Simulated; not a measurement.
# CH3AlOTe: geometry optimisation

Aim: relax CH3AlOTe at this level.

Program: an electronic-structure code. Level of theory: RKS PBE0-D4/def2-TZVP. These are calculated values, not measurements.

### 1 The system as given

SMILES `[TeH][Al]1[CH2][O]1`, 7 atoms, charge 0, spin multiplicity 1.

Atoms are counted from 1 here; the program's logs count them from 0.

Bond lengths: Te1–Al2 2.522 Å, Te1–H5 1.684 Å, Al2–C3 1.921 Å, Al2–O4 1.753 Å, C3–O4 1.472 Å, C3–H6 1.111 Å, C3–H7 1.111 Å. Angles: Al2–Te1–H5 88.8°, Te1–Al2–C3 178.6°, Te1–Al2–O4 134.5°, C3–Al2–O4 47.0°, Al2–C3–O4 60.5°, Al2–C3–H6 122.4°, Al2–C3–H7 122.4°, O4–C3–H6 114.4°, O4–C3–H7 114.4°, H6–C3–H7 111.5°, Al2–O4–C3 72.5°.

As a file:

```mol
CH3AlOTe
  3D, bonds by distance, orders not assigned

  7  7  0  0  0  0  0  0  0  0999 V2000
   -2.9469    0.1368   -0.4542 Te  0  0
   -0.5170   -0.0632    0.1926 Al  0  0
    1.3195   -0.2332    0.7282 C   0  0
    1.0022    0.1758   -0.6497 O   0  0
   -2.4609    0.5907   -2.0018 H   0  0
    1.8263   -1.2181    0.8095 H   0  0
    1.8382    0.5433    1.3295 H   0  0
  1  2  8  0
  1  5  8  0
  2  3  8  0
  2  4  8  0
  3  4  8  0
  3  6  8  0
  3  7  8  0
M  END
```

### 2 Relaxation

input.yaml reads:

```yaml
crystal:
  periodic: [false, false, false]
  atoms:
    - { symbol: Te, position_ang: [-2.946933, 0.136775, -0.454171] }
    - { symbol: Al, position_ang: [-0.517026, -0.063231, 0.192629] }
    - { symbol: C, position_ang: [1.319451, -0.233225, 0.728163] }
    - { symbol: O, position_ang: [1.002225, 0.175764, -0.649661] }
    - { symbol: H, position_ang: [-2.460877, 0.59068, -2.001761] }
    - { symbol: H, position_ang: [1.826286, -1.218137, 0.809529] }
    - { symbol: H, position_ang: [1.838173, 0.543274, 1.329472] }
basis:
  gaussian: { orbitals: def2-TZVP }
hamiltonian:
  xc: pbe0
  dispersion: d4
output:
  forces: true
relax:
  f_tol: 0.003
  max_steps: 120
```

Launch:

```sh
$ dft run input.yaml --threads 1 --pin off --max-ram 2560MiB --backend cpu --events-out ev --progress --plain --runs-dir out
```

The program printed:

```text
Warning: RAYON_NUM_THREADS=1 ignored (pool sized by the plan → 1); use --threads N
The last accepted step is kept in <dir> (removed where the run ends without a failure and the disk answers)
Engine: dft, aarch64-unknown-linux-gnu
Functional definition: PBE0
  parameter a = 0.25
  parameter kappa = 0.804
  parameter beta = 0.06672455060314922
  exchange = (1 - a)*pbe_x(kappa = kappa, mu = beta*pi^2/3) + a*exact_x
  correlation = pbe_c(beta = beta)
1180 factors; their error is unknown
mean field evaluation 1: about -17009.6142 eV, gradient 6.2e1 eV
mean field evaluation 2: about -16887.3637 eV, gradient 2.1e2 eV
mean field evaluation 4: about -17017.4188 eV, gradient 2.2e1 eV
mean field evaluation 8: about -17018.2817 eV, gradient 1.3e-1 eV
mean field evaluation 16: about -17018.4356 eV, gradient 4.3e-3 eV
mean field -17018.43558250 eV, -625.4159721470 hartree, gradient 2.7e-5 eV, S^2 0.000000; 0 other end points of the search recorded, 0 dependent functions left out
the calculation of the forces begins
reference -17018.43561340 eV, -625.4159732823 hartree; 27, 27 occupied and 140, 140 virtual orbitals, 1180 factors
relax step   1: F+E_penalty+E_count = -17018.55945145 eV  Δ(F+E_penalty+E_count) = +0.000e0 eV  max|allowed force component| = 9.784e-1 eV/Å  Δτ_max = 0.0000 Å  (30 SCF iters, accepted)
these checks for a lower state are left out or cut short: starts, cluster_reference, orbital_swaps, neighbouring_geometries, increment
1180 factors; their error is unknown
mean field -17018.46991782 eV, -625.4172339467 hartree, gradient 1.8e-5 eV, S^2 0.000000; 0 other end points of the search recorded, 0 dependent functions left out
the calculation of the forces begins
reference -17018.46994845 eV, -625.4172350725 hartree; 27, 27 occupied and 140, 140 virtual orbitals, 1180 factors
relax step   2: F+E_penalty+E_count = -17018.59482369 eV  Δ(F+E_penalty+E_count) = -3.537e-2 eV  max|allowed force component| = 9.102e-1 eV/Å  Δτ_max = 0.0670 Å  (34 SCF iters, accepted)
these checks for a lower state are left out or cut short: starts, cluster_reference, orbital_swaps, neighbouring_geometries, increment
1180 factors; their error is unknown
mean field evaluation 32: about -17018.4843 eV, gradient 4.0e-3 eV
mean field -17018.48431766 eV, -625.4177631311 hartree, gradient 1.4e-5 eV, S^2 0.000000; 0 other end points of the search recorded, 0 dependent functions left out
the calculation of the forces begins
reference -17018.48434819 eV, -625.4177642530 hartree; 27, 27 occupied and 140, 140 virtual orbitals, 1180 factors
relax step   3: F+E_penalty+E_count = -17018.60937133 eV  Δ(F+E_penalty+E_count) = -1.455e-2 eV  max|allowed force component| = 1.316e-1 eV/Å  Δτ_max = 0.0210 Å  (33 SCF iters, accepted)
these checks for a lower state are left out or cut short: starts, cluster_reference, orbital_swaps, neighbouring_geometries, increment
1180 factors; their error is unknown
mean field -17018.48529822 eV, -625.4177991658 hartree, gradient 1.6e-5 eV, S^2 0.000000; 0 other end points of the search recorded, 0 dependent functions left out
the calculation of the forces begins
reference -17018.48532878 eV, -625.4178002889 hartree; 27, 27 occupied and 140, 140 virtual orbitals, 1180 factors
relax step   4: F+E_penalty+E_count = -17018.61017504 eV  Δ(F+E_penalty+E_count) = -8.037e-4 eV  max|allowed force component| = 1.787e-1 eV/Å  Δτ_max = 0.0540 Å  (33 SCF iters, accepted)
these checks for a lower state are left out or cut short: starts, cluster_reference, orbital_swaps, neighbouring_geometries, increment
1180 factors; their error is unknown
mean field -17018.48619465 eV, -625.4178321092 hartree, gradient 1.2e-5 eV, S^2 0.000000; 0 other end points of the search recorded, 0 dependent functions left out
the calculation of the forces begins
reference -17018.48622524 eV, -625.4178332332 hartree; 27, 27 occupied and 140, 140 virtual orbitals, 1180 factors
relax step   5: F+E_penalty+E_count = -17018.61085555 eV  Δ(F+E_penalty+E_count) = -6.805e-4 eV  max|allowed force component| = 9.773e-2 eV/Å  Δτ_max = 0.0348 Å  (32 SCF iters, accepted)
these checks for a lower state are left out or cut short: starts, cluster_reference, orbital_swaps, neighbouring_geometries, increment
1180 factors; their error is unknown
mean field -17018.48788576 eV, -625.4178942563 hartree, gradient 9.5e-6 eV, S^2 0.000000; 0 other end points of the search recorded, 0 dependent functions left out
the calculation of the forces begins
reference -17018.48791634 eV, -625.4178953800 hartree; 27, 27 occupied and 140, 140 virtual orbitals, 1180 factors
relax step   6: F+E_penalty+E_count = -17018.61265229 eV  Δ(F+E_penalty+E_count) = -1.797e-3 eV  max|allowed force component| = 2.041e-2 eV/Å  Δτ_max = 0.0286 Å  (32 SCF iters, accepted)
these checks for a lower state are left out or cut short: starts, cluster_reference, orbital_swaps, neighbouring_geometries, increment
1180 factors; their error is unknown
mean field -17018.48797346 eV, -625.4178974793 hartree, gradient 9.6e-6 eV, S^2 0.000000; 0 other end points of the search recorded, 0 dependent functions left out
the calculation of the forces begins
reference -17018.48800406 eV, -625.4178986036 hartree; 27, 27 occupied and 140, 140 virtual orbitals, 1180 factors
relax step   7: F+E_penalty+E_count = -17018.61269692 eV  Δ(F+E_penalty+E_count) = -4.464e-5 eV  max|allowed force component| = 6.101e-3 eV/Å  Δτ_max = 0.0058 Å  (34 SCF iters, accepted)
these checks for a lower state are left out or cut short: starts, cluster_reference, orbital_swaps, neighbouring_geometries, increment
1180 factors; their error is unknown
mean field evaluation 64: about -17018.3342 eV, gradient 3.7e-4 eV
mean field -17018.48798896 eV, -625.4178980487 hartree, gradient 9.6e-6 eV, S^2 0.000000; 0 other end points of the search recorded, 0 dependent functions left out
the calculation of the forces begins
reference -17018.48801956 eV, -625.4178991732 hartree; 27, 27 occupied and 140, 140 virtual orbitals, 1180 factors
relax step   8: F+E_penalty+E_count = -17018.61270700 eV  Δ(F+E_penalty+E_count) = -1.007e-5 eV  max|allowed force component| = 2.275e-3 eV/Å  Δτ_max = 0.0018 Å  (34 SCF iters, accepted)
1180 factors; their error is unknown
mean field -17018.48798896 eV, -625.4178980487 hartree, gradient 9.5e-6 eV, S^2 0.000000; 1 other end points of the search recorded, 0 dependent functions left out
the calculation of the forces begins
reference -17018.48801956 eV, -625.4178991732 hartree; 27, 27 occupied and 140, 140 virtual orbitals, 1180 factors
Total energy: -17018.61273759 eV, -625.4224824765 hartree
Atom 0 at    -2.908878     0.130582    -0.430280 Å, force     0.000193     0.000038    -0.000245 eV/Å
Atom 1 at    -0.472621    -0.043343     0.115864 Å, force     0.000260    -0.000128     0.000795 eV/Å
Atom 2 at     1.290679    -0.238340     0.745822 Å, force    -0.002275     0.000582    -0.002167 eV/Å
Atom 3 at     1.036683     0.175728    -0.653691 Å, force     0.000892     0.000055    -0.000284 eV/Å
Atom 4 at    -2.483453     0.582274    -1.969536 Å, force    -0.000812     0.000040    -0.000106 eV/Å
Atom 5 at     1.794911    -1.202223     0.817989 Å, force     0.000896    -0.000626     0.000906 eV/Å
Atom 6 at     1.803977     0.527222     1.328032 Å, force     0.000845     0.000039     0.001101 eV/Å
Dipole moment:    -0.506760    -0.050104     0.178823 e Å
```

Run time: 74 s. Hardware: 1 thread of Arm Neoverse V1, shared host; peak memory 0.36 GiB.

The steps of the relaxation:

```
step  energy from step 1 (eV)  largest force component (eV/Å)
   1                   0.0000                          0.9784
   2                  -0.0354                          0.9102
   3                  -0.0499                          0.1316
   4                  -0.0507                          0.1787
   5                  -0.0514                          0.0977
   6                  -0.0532                          0.0204
   7                  -0.0532                          0.0061
   8                  -0.0533                          0.0023
```

Bond lengths before and after, largest changes first:

```
   bond  before (Å)  after (Å)  change (Å)
 Al2–O4       1.753      1.708      -0.045
 Al2–C3       1.921      1.883      -0.038
 Te1–H5       1.684      1.660      -0.025
  C3–H7       1.111      1.090      -0.020
  C3–H6       1.111      1.090      -0.020
Te1–Al2       2.522      2.503      -0.020
  C3–O4       1.472      1.481      +0.010
```

### 3 Summary of results

| quantity | value |
| --- | --- |
| energy gained | 0.0533 eV |
| root mean square move | 0.049 Å |
| dipole moment | 2.59 D |

**Reading.** Bond lengths: Te1–Al2 2.503 Å, Te1–H5 1.660 Å, Al2–C3 1.883 Å, Al2–O4 1.708 Å, C3–O4 1.481 Å, C3–H6 1.090 Å, C3–H7 1.090 Å. Angles: Al2–Te1–H5 88.4°, Te1–Al2–C3 172.7°, Te1–Al2–O4 138.8°, C3–Al2–O4 48.4°, Al2–C3–O4 59.6°, Al2–C3–H6 123.2°, Al2–C3–H7 123.2°, O4–C3–H6 112.9°, O4–C3–H7 112.9°, H6–C3–H7 111.6°, Al2–O4–C3 71.9°. No frequencies were computed here.
